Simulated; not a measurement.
# HfTe4Cl6: a short molecular-dynamics run

Aim: set HfTe4Cl6 (a distorted structure, 11 atoms, not relaxed) in motion for 8 steps of 1 fs under a Nosé-Hoover thermostat at 100 K, and see how temperature, energy and positions respond.

Program: an electronic-structure code. Level of theory: DFT PBE, plane waves, PAW, scalar-relativistic, no spin polarisation. These are calculated values, not measurements.

### Step 1. The system as given

The cell holds 11 atoms (Cl6HfTe4): a = 6.749 Å, b = 6.815 Å, c = 7.853 Å, α = 73.74°, β = 75.46°, γ = 83.69°.

Coordinates:

```xyz
11
Lattice="6.7491 0.0624 -0.0014 0.6866 6.7805 -0.0042 1.9543 2.0162 7.3337" Properties=species:S:1:pos:R:3 pbc="T T T"
Cl    1.5837    4.6380    0.6080
Cl    7.8780    4.2338    6.4343
Hf    0.7192    6.7768    0.1110
Cl    2.8058    1.5158    5.2180
Cl    6.6455    7.2505    2.1952
Cl    2.2552    0.9530    0.6170
Cl    7.1933    7.7062    6.6208
Te    4.1328    3.4854    2.0765
Te    5.2410    5.2748    5.1977
Te    3.0050    5.5600    3.3459
Te    6.1157    3.3184    4.1176
```

### Step 2. Molecular dynamics

Input file input.yaml:

```yaml
crystal:
  lattice:
    - [6.749124, 0.06237, -0.001397]
    - [0.686565, 6.780503, -0.004228]
    - [1.954301, 2.016176, 7.333685]
  atoms:
    - { symbol: Cl, position: [0.143597, 0.657927, 0.083314] }
    - { symbol: Cl, position: [0.876961, 0.355348, 0.877732] }
    - { symbol: Hf, position: [0.000822, 0.994776, 0.015712] }
    - { symbol: Cl, position: [0.208658, 0.010052, 0.711561] }
    - { symbol: Cl, position: [0.798802, 0.972756, 0.300047] }
    - { symbol: Cl, position: [0.298277, 0.112752, 0.084249] }
    - { symbol: Cl, position: [0.716601, 0.861295, 0.903428] }
    - { symbol: Te, position: [0.486998, 0.42526, 0.283483] }
    - { symbol: Te, position: [0.513989, 0.562336, 0.709163] }
    - { symbol: Te, position: [0.24363, 0.681965, 0.456676] }
    - { symbol: Te, position: [0.71135, 0.315814, 0.561778] }
kpoints:
  mp_grid: { grid: [2, 2, 2] }
magnetization:
  spin_polarized: false
scf:
  occupations: { method: cold, width: 0.15 }
  max_iter: 5
hamiltonian:
  pseudopotentials: { kind: paw }
  xc: pbe
basis:
  ecutwfc: 420
md:
  timestep: 1.0
  n_steps: 8
  ensemble: nvt_nose_hoover
  temperature: 100.0
  initial_velocities: maxwell_boltzmann
  seed: 905767
```

Command:

```console
$ dft run input.yaml --threads 2 --pin off --max-ram 2560MiB --backend cpu --events-out ev --progress --plain --runs-dir out
```

The log of the run:

```text
Warning: md: disabling space-group detection — thermal motion breaks the input geometry's symmetry, so no spatial operation reduces the k-mesh or symmetrises the density; time reversal is kept, so that k and −k are solved as one point where they differ and the mesh holds both, and exact exchange and, on two spinor components, a DFT+U term hold to it where the run has them: on two components no moment then forms, and a state that bears one, which a typed moment (crystal.atoms[].spin; refused beside efield: under a hybrid functional) reaches, can lie lower, under hf by electronvolts; crystal.symmetry.detect: false (a key that needs symmetry detection or time reversal refuses this as the deck is read) with time_reversal: false beside it drops time reversal too
Warning: RAYON_NUM_THREADS=2 ignored (pool sized by the plan → 2); use --threads N
Engine: dft, x86_64-unknown-linux-gnu
Pseudopotentials: kind: paw
Pseudopotential: Cl, paw, valence charge 7, recommended cutoff 420 eV (normal), Cl.paw
Pseudopotential: Hf, paw, valence charge 26, recommended cutoff 420 eV (normal), Hf.paw
Pseudopotential: Te, paw, valence charge 16, recommended cutoff 420 eV (normal), Te.paw
Functional definition: PBE
  parameter kappa = 0.804
  parameter beta = 0.06672455060314922
  exchange = pbe_x(kappa = kappa, mu = beta*pi^2/3)
  correlation = pbe_c(beta = beta)
Crystal: 11 atoms, lattice volume = 335.367 Å³
Basis set: ecut = 420 eV, 6545 PW (Γ), exchange–correlation on 96×96×108 points (8 copies of the dense FFT grid, shifted against one another)
Bands: 80, of which v1, the nominal top of the filled ones, is band 66 counted from 1 (65 counted from 0)
Symmetry: 1 space group operations
k-points: 8
Non-local potential: Cl, projectors of the file, l = 0: 2, l = 1: 2, l = 2: 2
Non-local potential: Hf, projectors of the file, l = 0: 3, l = 1: 2, l = 2: 2, l = 3: 3
Non-local potential: Te, projectors of the file, l = 0: 2, l = 1: 2, l = 2: 2, l = 3: 2
PAW form: soft (Blöchl's): semilocal exchange-correlation on the pseudo side does not see the compensation charge
PAW one-centre angular grid: Cl, 110 points (default); XC on 64 Gauss nodes
PAW one-centre angular grid: Hf, 590 points (default); XC on 64 Gauss nodes
PAW one-centre angular grid: Te, 590 points (default); XC on 64 Gauss nodes
Initial density: superposition of atomic densities (neutral atoms: chi_scale 0, normalization atom), corrected by the library's trained network
Initial wavefunctions: pseudopotential atomic-orbital guess
Functional: x = pbe(κ = 0.804, μ = 0.2195149727645171), c = pbe(β = 0.06672455060314922)
SCF iter   1: F=—  HF=-50127.223487 eV  |F-HF|=—  |Δ(HF+E_count)|=         —  Δρ=2.10e-3  dr2=3.29e-2  ethr=1.77e-3  ⟨swp⟩=7.6  Hψ=2708  notcnv=0  defer=8
preconditioner: auto → Resta (q_TF=auto, 2.336 Å⁻¹)  ε∞=4.0  [insulator: Δε(μ)=0.638 eV  Ē_g=10.756 eV  σ=0.150 eV  W_gap=1.00  n_scr=78 (ndim 8)  ℏωp=18.6 eV  f_vac=0.099  D(μ)=-0.00/eV (n_scr^D=0)  ε∞_Penn≈4.0]
SCF iter   2: F=—  HF=-50127.222203 eV  |F-HF|=—  |Δ(HF+E_count)|=   1.22e-3  S|Δr|=   8.22e-3  Δρ=1.12e-3  dr2=8.03e-3  ethr=2.50e-5  ⟨swp⟩=2.0  Hψ=1072  notcnv=0  defer=8
SCF iter   3: F=—  HF=-50127.222183 eV  |F-HF|=—  |Δ(HF+E_count)|=   3.77e-4  S|Δr|=   1.24e-3  Δρ=6.06e-4  dr2=2.27e-3  ethr=6.08e-6  ⟨swp⟩=1.0  Hψ=1326  notcnv=0
SCF iter   4: F=—  HF=-50127.221719 eV  |F-HF|=—  |Δ(HF+E_count)|=   2.67e-4  S|Δr|=   2.36e-3  Δρ=2.20e-4  dr2=3.67e-4  ethr=1.72e-6  ⟨swp⟩=1.0  Hψ=1472  notcnv=0
SCF iter   5: F=—  HF=-50127.221883 eV  |F-HF|=—  |Δ(HF+E_count)|=   9.50e-6  S|Δr|=   5.08e-4  Δρ=8.35e-5  dr2=4.48e-5  ethr=2.78e-7  ⟨swp⟩=1.1  Hψ=1481  notcnv=0
WARN: occupations sum to 132.00320587 electrons, not 132.00000000 (difference +3.21e-3), under cold smearing of width 0.1500 eV — the computed levels leave a gap of 0.6265 eV (4.2 widths) at the count, and the engine keeps the Fermi level about it, at a minimum of the count: every level that holds the count stands at the top of the filled bands, none more than a width over it, where a gapped spectrum answers a strain or a displacement as a metal does. That is 2.4e-5 electrons too many for each of the cell's 132. F and its σ→0 estimate as printed leave out E_count = -0.017652 eV: compare runs by F+E_penalty+E_count (lagrangian_ev in the report). The energy gate holds the change in HF+E_count and the change in the excess electrons times S, the distance of the Fermi level from the mean of the eigenvalues weighted by their occupations (S|Δr| on the iteration rows; delta_electron_count_residual_priced in a failure). F is reckoned from the potential's zero, so the gate on S|Δr| holds F's change, to first order, within |E_F|/S times that gate. The forces and the stress lack the miss times the response of the level, which the engine does not form, so that pressure, elastic constants and relaxed geometries are off with the miss, and a slab's vacuum level and work function shift with the charge. To hold the count set scf.occupations.method: fixed, or narrow scf.occupations.width to 0.0893 eV or less (these levels then hold the count to 1e-6 electrons), or set scf.occupations.method to gaussian, fermi_dirac or, where the deck takes it, methfessel_paxton. Do not widen scf.occupations.width: the miss grows with it
Error: did not converge after 5 iterations: dr2 = 4.48e-5 (threshold 1.00e-7), under the density mixer `msr1`, which `scf.mixing.algorithm: auto` chose by the deck's other keys (type `scf.mixing.algorithm: msr1` to keep it); raise `scf.max_iter`, which need not help a stalled SCF, or adjust the mixing (`scf.mixing`) or, under a smearing, its width (`scf.occupations.width`, in either direction: another width is another result); this run sums exchange and correlation on more points than the dense box has (`basis.xc_grid`), where a deck that converges on the dense box may not converge: try another level (where the key is left out runs that use forces, runs that use the stress, dielectric runs by a finite field, finite-displacement phonons, runs of phonons.displacement_patterns under a GGA or a meta-GGA, phonons by method: dfpt, dielectric runs by the response, runs on support functions, runs on PAW files under a meta-GGA or a hybrid on one, runs at kind: all_electron or under a hybrid on a GGA, runs under a text's formulas of a gradient, and runs on PAW files that evaluate rPW86 or Becke's exchange or LYP's correlation can take a finer level, which can go by the root key accuracy; a number is taken as typed), or, where it is served, `1`, the dense box, on which forces and the stress change with where the atoms sit on the grid; a lower level also moves a field's Born charges, by the response (dielectric, § Limitations, in the input reference) or by a finite field; under a meta-GGA, try another mixer (`scf.mixing.algorithm: anderson` or `broyden`); mind that the stability of the state on which such a run converges can go unchecked at the default of `scf.lower_state_search`; see `basis.xc_grid`, Limitations — the other mixer that `auto` picks from is left to try (`scf.mixing.algorithm: broyden`); it can need more iterations, either can converge an SCF that the other leaves open, and the two can end on different states; the input reference at `scf.mixing.algorithm` says more, and from which start to try it
```

Wall time 2.8 s (2 threads of Intel Xeon Platinum 8488C (Sapphire Rapids), shared host); peak memory 0.78 GiB.

The first SCF did not converge, so no step was taken.

### Step 3. What went wrong

The SCF did not converge in 5 cycles. The density residual dr2 fell from 0.0329 to 4.5e-5 eV (threshold 1.0e-7) and was still falling. Its last energy is not a result.

In the input, scf.max_iter is 5. The cap on SCF cycles is too low for this system: the loop was cut off before the input and output densities agreed.

What to do: drop the low cap on iterations.

### Step 4. Summary of results

```
quantity          value
 outcome  not converged
```

What this shows: The run has to be repeated with the input mended.
